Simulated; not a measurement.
# H7NOSi2: molecular dynamics, part 2 of 2

Aim: follow the molecule's vibrations and see whether its bonds hold. The start is relaxed first. Runs: 166 steps of 0.25 fs under a Langevin thermostat at 300 K; 40 steps of 2.5 fs under a Nosé-Hoover thermostat at 1000 K; 166 steps of 0.5 fs at constant energy, with velocities drawn for 700 K. SMILES of the start: N[SiH2]O[SiH3].

RKS PBE0-D4/6-31G. Earlier steps stand in the parts before.

### 9 Positions and forces

Positions (Å) and forces (eV/Å):

```xyz
11
time_fs=12.5 T=235 dE=1.0991
Si   -0.041   -0.006    0.101   -0.741    3.358    2.580
N    -0.276    0.164    1.920   -0.475   -2.635   -1.683
H    -0.618   -0.661    2.514    1.032    2.189   -1.147
H     0.308    0.872    2.299    0.182    0.397    1.201
O     1.247   -0.692   -0.610   -0.086   -0.220    0.584
Si    2.552   -1.562   -0.987    3.440    1.775   -0.084
H     2.395   -2.640   -1.856   -0.714   -1.798   -1.534
H     3.385   -0.454   -1.644    0.129   -0.614   -0.092
H     3.441   -2.085    0.095   -0.232   -0.045    0.568
H    -0.093    1.469   -0.411    0.038   -0.895    0.351
H    -1.011   -0.869   -0.345   -2.572   -1.513   -0.746
11
time_fs=25.0 T=731 dE=1.4209
Si   -0.077   -0.022    0.177    1.121    3.264   -1.841
N    -0.301    0.205    1.846    4.540    8.506   -3.765
H    -0.606   -0.415    2.350   -4.797   -9.494    6.579
H    -0.003    0.901    2.527    0.403    0.528   -1.336
O     1.261   -0.683   -0.592    0.047   -0.078    0.362
Si    2.622   -1.577   -1.042    0.311    1.586    0.829
H     2.166   -2.546   -1.982   -0.278   -1.304   -0.994
H     3.637   -0.663   -1.771   -0.269   -0.456    0.521
H     3.083   -2.170    0.268    0.442   -0.136   -0.291
H    -0.090    1.459   -0.429   -0.104   -1.219    0.502
H    -1.201   -0.797   -0.174   -1.417   -1.199   -0.567
11
time_fs=37.5 T=730 dE=0.9943
Si   -0.144    0.000    0.176    0.218    0.544   -0.994
N    -0.299    0.244    1.914   -1.674   -2.510    1.336
H    -0.836   -0.636    2.440    2.194    3.836   -1.321
H    -0.102    1.153    2.381   -0.328   -1.651   -0.152
O     1.292   -0.682   -0.546    0.220    0.140    0.057
Si    2.681   -1.592   -1.094   -1.216   -0.982    0.779
H     2.118   -2.639   -2.082    0.322    0.570    0.186
H     3.977   -1.004   -1.658   -0.691    0.458    0.063
H     3.149   -2.406    0.113   -0.030    0.240   -0.225
H    -0.228    1.444   -0.439    0.039   -0.965    0.310
H    -1.394   -0.886   -0.139    0.945    0.319   -0.038
11
time_fs=50.0 T=446 dE=0.8433
Si   -0.166    0.018    0.139    0.111   -2.481    0.795
N    -0.315    0.246    1.967    0.467    0.086   -4.108
H    -0.699   -0.320    2.644   -1.023   -2.200    1.104
H    -0.033    1.074    2.386    0.857    2.031    0.457
O     1.340   -0.668   -0.490   -0.146   -0.009    0.285
Si    2.673   -1.625   -1.098   -1.123    0.127   -0.830
H     2.245   -2.534   -2.403    0.304    0.968    1.411
H     3.745   -0.652   -1.548   -0.146   -0.126    0.007
H     3.328   -2.562   -0.093   -0.359    0.182   -0.016
H    -0.381    1.359   -0.510    0.147   -0.098    0.140
H    -1.221   -1.160   -0.356    0.913    1.519    0.754
11
time_fs=62.5 T=564 dE=0.9281
Si   -0.125   -0.024    0.151   -0.802   -2.789   -1.289
N    -0.319    0.276    1.831    0.201   -2.588    3.997
H    -0.471   -0.579    2.559    0.379    2.910   -2.535
H     0.195    1.030    2.301   -0.469   -0.311   -0.295
O     1.368   -0.660   -0.407   -0.832   -0.358    0.436
Si    2.621   -1.605   -1.087   -1.276    0.200   -1.294
H     2.200   -2.285   -2.512    0.317    0.421    1.528
H     3.443   -0.445   -1.434    1.166    0.074   -0.240
H     3.194   -2.619   -0.131   -0.005    0.051   -0.089
H    -0.332    1.248   -0.464   -0.036    1.268   -0.746
H    -1.321   -1.089   -0.277    1.356    1.122    0.526
11
time_fs=75.0 T=1721 dE=1.5586
Si   -0.082   -0.082    0.110   -2.261   -0.081    0.638
N    -0.274    0.295    1.774   -0.268   -3.465    4.383
H    -0.429   -0.769    2.486    0.708    4.934   -2.628
H     0.145    1.115    2.267   -0.558   -1.406   -0.370
O     1.360   -0.695   -0.299    1.292   -0.495   -0.529
Si    2.550   -1.520   -1.085    0.745   -1.886   -0.376
H     2.000   -2.241   -2.316    0.130    0.438    0.136
H     3.832   -0.831   -1.364    0.029    0.697   -0.276
H     3.025   -2.618   -0.186   -0.047   -0.231    0.189
H    -0.130    1.171   -0.561   -0.350    1.420   -0.921
H    -1.270   -1.015   -0.134    0.580    0.075   -0.246
11
time_fs=87.5 T=24519 dE=11.6953
Si   -0.105   -0.091    0.045    2.562    2.516   -0.600
N    -0.179    0.694    1.547    0.359    3.915    5.579
H    -1.683   -6.382    6.589    0.004    0.018   -0.013
H     0.375    1.635    2.630   -1.686   -3.644   -4.340
O     1.401   -0.742   -0.209   -0.460    0.960    0.337
Si    2.545   -1.508   -1.096    1.701   -0.904    0.687
H     1.873   -1.901   -2.279   -0.582   -0.617   -1.799
H     3.845   -0.820   -1.459   -0.264    0.198    0.196
H     2.812   -2.696   -0.240    0.476   -0.381   -0.105
H    -0.238    1.177   -0.869   -0.214   -0.467    0.222
H    -0.984   -1.105   -0.318   -1.897   -1.594   -0.165
11
time_fs=100.0 T=200776 dE=15.7568
Si   -0.072   -0.119   -0.061    0.962   -3.527   -1.689
N    -1.215    0.805    0.538   -2.731    5.201    1.401
H    -2.871  -11.910   10.594    0.002    0.002    0.001
H    14.167    7.529   15.703   -0.002   -0.002   -0.001
O     1.422   -0.725   -0.132    2.009   -0.471   -0.427
Si    2.576   -1.560   -1.127    0.575    1.173    0.838
H     1.991   -1.752   -2.436   -0.614   -0.387   -0.968
H     3.669   -0.530   -1.375    0.013   -0.501    0.279
H     2.989   -2.861   -0.515    0.056    0.108    0.103
H    -0.614    1.080   -1.059   -0.382    0.069    1.155
H    -1.045   -1.205   -0.247    0.112   -1.665   -0.691
```

On run 2: The temperature runs away to 460997 K: the integration has become unstable, and nothing after that is physical.

### 10 Run 3

166 steps of 0.5 fs at constant energy, with velocities drawn for 700 K, from the relaxed start.

Input file input.yaml:

```yaml
crystal:
  periodic: [false, false, false]
  atoms:
    - { symbol: Si, position_ang: [-0.124887, 0.048352, 0.105864] }
    - { symbol: "N", position_ang: [-0.170474, 0.094458, 1.85337] }
    - { symbol: H, position_ang: [-0.548804, -0.655865, 2.408336] }
    - { symbol: H, position_ang: [0.286623, 0.812699, 2.391282] }
    - { symbol: O, position_ang: [1.219069, -0.710999, -0.576175] }
    - { symbol: Si, position_ang: [2.613058, -1.563719, -0.982178] }
    - { symbol: H, position_ang: [2.254865, -2.791113, -1.777762] }
    - { symbol: H, position_ang: [3.522446, -0.697006, -1.811486] }
    - { symbol: H, position_ang: [3.353615, -1.992955, 0.25862] }
    - { symbol: H, position_ang: [-0.109126, 1.470528, -0.371572] }
    - { symbol: H, position_ang: [-1.336285, -0.716679, -0.341299] }
basis:
  gaussian: { orbitals: "6-31G" }
hamiltonian:
  xc: pbe0
  dispersion: d4
md:
  timestep: 0.5
  n_steps: 166
  ensemble: nve
  temperature: 700.0
  initial_velocities: maxwell_boltzmann
  seed: 966643
```

Command:

```sh
$ dft run input.yaml --threads 1 --pin off --max-ram 2048MiB --backend cpu --events-out ev --progress --plain --runs-dir out
```

The log of the run (excerpt; [...] marks lines left out):

```text
Warning: RAYON_NUM_THREADS=1 ignored (pool sized by the plan → 1); use --threads N
[...]
Functional definition: PBE0
[...]
765 factors; integrals over basis functions are off by at most 1.6e-4 eV
[...]
mean field -19393.59728646 eV, -712.7015548248 hartree, gradient 8.2e-5 eV, S^2 0.000000; 0 other end points of the search recorded, 0 dependent functions left out
[...]
reference -19393.59731775 eV, -712.7015559748 hartree; 25, 25 occupied and 33, 33 virtual orbitals, 765 factors
md step     0: t =     0.00 fs  T =   700.0 K  F+E_penalty+E_count = -19393.77386597 eV  E_kin = 0.814338 eV  conserved = -19392.95952798 eV  (24 SCF iters)
[...]
md step    20: t =    10.00 fs  T =   295.1 K  F+E_penalty+E_count = -19393.30077675 eV  E_kin = 0.343247 eV  conserved = -19392.95752998 eV  (24 SCF iters, 3 dispersion substeps)
[...]
md step    40: t =    20.00 fs  T =   288.5 K  F+E_penalty+E_count = -19393.29293164 eV  E_kin = 0.335657 eV  conserved = -19392.95727453 eV  (23 SCF iters, 3 dispersion substeps)
[...]
md step    60: t =    30.00 fs  T =   414.1 K  F+E_penalty+E_count = -19393.44054353 eV  E_kin = 0.481787 eV  conserved = -19392.95875651 eV  (29 SCF iters, 3 dispersion substeps)
[...]
md step    80: t =    40.00 fs  T =   339.7 K  F+E_penalty+E_count = -19393.35321009 eV  E_kin = 0.395158 eV  conserved = -19392.95805254 eV  (29 SCF iters, 3 dispersion substeps)
md step    81: t =    40.50 fs  T =   301.3 K  F+E_penalty+E_count = -19393.30821523 eV  E_kin = 0.350459 eV  conserved = -19392.95775617 eV  (29 SCF iters, 3 dispersion substeps)
```

### 11 The log goes on: dynamics from the start

Output, continued (excerpt; [...] marks lines left out):

```text
md step    82: t =    41.00 fs  T =   263.7 K  F+E_penalty+E_count = -19393.26419819 eV  E_kin = 0.306770 eV  conserved = -19392.95742809 eV  (22 SCF iters, 3 dispersion substeps)
[...]
md step   103: t =    51.50 fs  T =   415.6 K  F+E_penalty+E_count = -19393.44146283 eV  E_kin = 0.483453 eV  conserved = -19392.95800969 eV  (29 SCF iters, 3 dispersion substeps)
[...]
md step   124: t =    62.00 fs  T =   591.5 K  F+E_penalty+E_count = -19393.64735523 eV  E_kin = 0.688061 eV  conserved = -19392.95929403 eV  (29 SCF iters, 3 dispersion substeps)
[...]
md step   145: t =    72.50 fs  T =   246.6 K  F+E_penalty+E_count = -19393.24384626 eV  E_kin = 0.286893 eV  conserved = -19392.95695300 eV  (24 SCF iters, 3 dispersion substeps)
[...]
Atom 1 at    -0.325136     0.016241     1.793706 Å, force    -0.504656     0.017859     0.297951 eV/Å
Atom 2 at    -0.633014    -0.765020     2.359890 Å, force    -0.071214    -0.013376    -0.551962 eV/Å
Atom 3 at     0.135129     0.700225     2.367091 Å, force     0.082376     0.296004     0.048511 eV/Å
Atom 4 at     1.332181    -0.781025    -0.204141 Å, force     0.544721    -0.435863    -1.004540 eV/Å
Atom 5 at     2.584367    -1.570532    -1.084259 Å, force    -0.906101     0.087796     1.006621 eV/Å
Atom 6 at     2.384105    -3.073620    -0.934271 Å, force     0.126677     0.331545    -0.215457 eV/Å
Atom 7 at     2.555466    -1.063265    -2.456490 Å, force    -0.120942    -0.062585    -0.944051 eV/Å
Atom 8 at     3.926638    -1.167468    -0.601202 Å, force     0.321922    -0.011501     0.384292 eV/Å
Atom 9 at     0.249653     1.660840    -0.102832 Å, force    -0.395964    -1.146010    -0.214135 eV/Å
Atom 10 at    -1.207191    -0.389614    -0.705462 Å, force    -0.706292    -0.322877    -0.582682 eV/Å
Dipole moment:     0.002292    -0.110497    -0.013886 e Å
```

Run time: 11 min. Hardware: 1 thread of Intel Xeon Platinum 8259CL at 2.50GHz (Skylake/Cascade Lake), shared host; peak memory 0.14 GiB.

### 12 The trajectory

One step in 12; energies are changes from step 0:

```csv
time (fs),T (K),potential energy change (meV/atom),total energy change (meV/atom)
0.0,700,0.0,0.00
6.0,465,24.9,0.09
12.0,209,52.2,0.27
18.0,288,43.8,0.22
24.0,364,35.6,0.11
30.0,414,30.3,0.07
36.0,346,37.6,0.15
42.0,209,52.2,0.25
48.0,328,39.5,0.15
54.0,562,14.6,0.06
60.0,527,18.5,0.13
66.0,304,42.1,0.27
72.0,280,44.6,0.20
78.0,406,31.1,0.05
83.0,375,34.4,0.11
```

time (fs), T (K) and a bar:
```
      0.0        700 ##############################
      3.5        403 ###########
      7.0        484 ################
     11.0        225 
     14.5        388 ##########
     18.0        288 ####
     21.5        383 ##########
     25.5        263 ##
     29.0        328 #######
     32.5        388 ##########
     36.0        346 ########
     39.5        375 #########
     43.5        228 
     47.0        386 ##########
     50.5        315 ######
     54.0        562 #####################
     57.5        401 ###########
     61.5        599 ########################
     65.0        319 ######
     68.5        446 ##############
     72.0        280 ####
     76.0        363 #########
     79.5        299 #####
     83.0        375 ##########
```

### 13 Positions and forces

Extended XYZ, with forces in eV/Å:

```xyz
11
time_fs=10.5 T=255 dE=0.5200
Si   -0.121    0.039    0.140   -0.595   -2.081   -0.265
N    -0.249    0.117    1.904   -0.104    0.101   -0.292
H    -0.867   -0.342    2.559    0.321   -0.288   -0.359
H     0.227    0.920    2.287   -0.022   -0.073    0.342
O     1.237   -0.703   -0.632   -0.555    0.236    0.463
Si    2.645   -1.588   -1.022    0.641    1.425    0.829
H     2.203   -2.882   -1.583    0.115   -0.346   -0.429
H     3.620   -0.685   -1.896   -0.873   -0.862    0.372
H     3.449   -1.836    0.278   -0.304   -0.057   -0.514
H     0.007    1.458   -0.068    0.123    1.152   -0.772
H    -1.423   -0.709   -0.463    1.252    0.793    0.627
11
time_fs=21.0 T=354 dE=0.4039
Si   -0.100    0.017    0.173    1.397    2.467   -0.270
N    -0.322    0.153    1.927   -0.288   -0.392   -0.245
H    -1.007   -0.361    2.480    0.541    0.049   -0.365
H     0.117    0.914    2.427    0.015   -0.174   -0.043
O     1.228   -0.688   -0.661    0.544   -0.789    0.447
Si    2.667   -1.590   -1.036   -1.705   -0.392    0.168
H     2.329   -2.977   -1.604   -0.062    0.373    0.268
H     3.431   -0.949   -2.106    0.375    0.579   -0.390
H     3.478   -1.800    0.185    0.281    0.052    0.341
H     0.143    1.552   -0.221   -0.317   -1.216    0.291
H    -1.302   -0.531   -0.423   -0.781   -0.556   -0.200
11
time_fs=31.0 T=454 dE=0.2861
Si   -0.058    0.035    0.192    0.160    0.667   -1.075
N    -0.388    0.175    1.912    0.091   -0.940    0.139
H    -0.956   -0.565    2.330    0.291    0.489   -0.038
H     0.036    0.794    2.588    0.063   -0.044   -0.252
O     1.243   -0.714   -0.659   -0.118   -0.316    0.955
Si    2.652   -1.587   -1.045   -0.362   -0.190   -0.212
H     2.361   -2.991   -1.520   -0.173   -0.033    0.201
H     3.294   -0.968   -2.247    0.182    0.278    0.092
H     3.578   -1.695    0.137    0.052    0.127   -0.025
H     0.110    1.401   -0.382   -0.086    0.323    0.254
H    -1.312   -0.591   -0.306   -0.101   -0.361   -0.039
11
time_fs=41.5 T=232 dE=0.5474
Si   -0.017    0.076    0.174   -2.172   -2.739   -0.215
N    -0.431    0.154    1.889    1.151   -0.115    0.401
H    -0.869   -0.668    2.285   -0.125    0.101    0.007
H     0.057    0.701    2.595   -0.211   -0.009   -0.319
O     1.252   -0.757   -0.596   -0.397    0.655    0.833
Si    2.627   -1.589   -1.060    1.388    1.270   -0.225
H     2.265   -3.004   -1.284    0.060   -0.416   -0.283
H     3.252   -0.797   -2.288   -0.505   -0.889    0.708
H     3.712   -1.480    0.041   -0.444   -0.211   -0.384
H     0.001    1.422   -0.313    0.122    1.202   -0.481
H    -1.276   -0.898   -0.179    1.132    1.152   -0.042
11
time_fs=52.0 T=468 dE=0.2707
Si   -0.022    0.085    0.144   -1.139    1.183    0.469
N    -0.404    0.112    1.871    0.883    0.437   -0.384
H    -0.886   -0.660    2.288   -0.144   -0.221    0.206
H     0.024    0.752    2.529   -0.194   -0.159   -0.110
O     1.250   -0.769   -0.486    1.415   -0.094   -0.256
Si    2.620   -1.575   -1.071   -0.641   -0.484    0.557
H     2.283   -3.058   -1.216    0.116    0.365   -0.065
H     3.077   -1.003   -2.347    0.057    0.197   -0.585
H     3.731   -1.432   -0.100    0.334   -0.012    0.294
H    -0.021    1.604   -0.294    0.241   -1.161    0.229
H    -1.095   -0.762   -0.372   -0.929   -0.051   -0.355
11
time_fs=62.0 T=591 dE=0.1265
Si   -0.073    0.090    0.125    0.876    0.285   -0.701
N    -0.339    0.071    1.841   -0.380    0.240    0.017
H    -0.897   -0.623    2.297   -0.095   -0.355    0.139
H    -0.071    0.823    2.452    0.228    0.043   -0.058
O     1.308   -0.776   -0.387   -0.816    0.401    0.192
Si    2.610   -1.565   -1.072    0.100   -0.880   -0.147
H     2.353   -3.050   -1.235   -0.094    0.041    0.244
H     2.861   -1.177   -2.499    0.130    0.447   -0.014
H     3.811   -1.425   -0.183    0.115    0.158   -0.096
H     0.187    1.527   -0.296   -0.077   -0.189    0.218
H    -1.257   -0.432   -0.641    0.012   -0.191    0.205
11
time_fs=72.5 T=247 dE=0.5300
Si   -0.099    0.099    0.089   -0.080   -1.014   -0.410
N    -0.304    0.034    1.817   -0.846   -0.075   -0.389
H    -0.809   -0.667    2.329    0.067   -0.045    0.119
H    -0.016    0.841    2.329    0.180    0.152    0.483
O     1.332   -0.767   -0.277   -0.325   -0.469   -0.588
Si    2.603   -1.575   -1.078    0.140    1.205   -0.658
H     2.352   -3.035   -1.078   -0.024   -0.429   -0.038
H     2.688   -1.050   -2.586    0.001   -0.463    1.137
H     3.955   -1.286   -0.385   -0.615   -0.097   -0.269
H     0.323    1.444   -0.176    0.076    1.444   -0.275
H    -1.441   -0.189   -0.787    1.427   -0.210    0.887
11
time_fs=83.0 T=375 dE=0.3789
Si   -0.083    0.117    0.056    1.629    1.259    1.776
N    -0.325    0.016    1.794   -0.505    0.018    0.298
H    -0.633   -0.765    2.360   -0.071   -0.013   -0.552
H     0.135    0.700    2.367    0.082    0.296    0.049
O     1.332   -0.781   -0.204    0.545   -0.436   -1.004
Si    2.584   -1.571   -1.084   -0.906    0.088    1.007
H     2.384   -3.074   -0.934    0.127    0.332   -0.215
H     2.555   -1.063   -2.457   -0.121   -0.063   -0.944
H     3.927   -1.167   -0.601    0.322   -0.011    0.384
H     0.250    1.661   -0.103   -0.396   -1.146   -0.214
H    -1.207   -0.390   -0.706   -0.706   -0.323   -0.583
```

On run 3: The temperature starts at 700 K and averages 377 K in the second half, where it ranges from 200 to 599 K. About half is expected from a start at a minimum: kinetic energy passes into potential energy until both shares match. The total energy strays from its start by at most 0.29 meV/atom, 0.7 % of the mean kinetic energy, which is good for a step of 0.5 fs. No bond forms or breaks.

### 14 Outcome

The summary covers parts 1 to 2.

| quantity | value |
| --- | --- |
| relaxation of the start | 11 moves, 0.689 eV lower |
| run 1: length | 166 steps of 0.25 fs |
| run 1: temperature, first and last step | 273 and 272 K |
| run 1: temperature, second half | mean 296 K, from 221 to 374 K |
| run 1: potential energy, second half | +27 meV/atom from this run's first step |
| run 1: bonds formed or broken | 0 |
| run 2: length | 40 steps of 2.5 fs |
| run 2: temperature, first and last step | 1000 and 200776 K |
| run 2: temperature, second half | mean 59259 K, from 442 to 460997 K |
| run 2: potential energy, second half | +654 meV/atom from this run's first step |
| run 2: largest change of the conserved energy | 63308.80 meV/atom |
| run 2: bonds formed or broken | 2 |
| run 3: length | 166 steps of 0.5 fs |
| run 3: temperature, first and last step | 700 and 375 K |
| run 3: temperature, second half | mean 377 K, from 200 to 599 K |
| run 3: potential energy, second half | +34 meV/atom from this run's first step |
| run 3: largest change of the total energy | 0.29 meV/atom |
| run 3: bonds formed or broken | 0 |

Mean temperatures of the second halves: 296 K, none that means anything (unstable run), 377 K. Bonds changed in run 2 (an artefact of the unstable or too long step). Averages from a run of 83 fs with 11 atoms are rough. The nuclei move classically, without zero-point motion, which matters most for hydrogen. In so small a basis the energies are only a sketch.
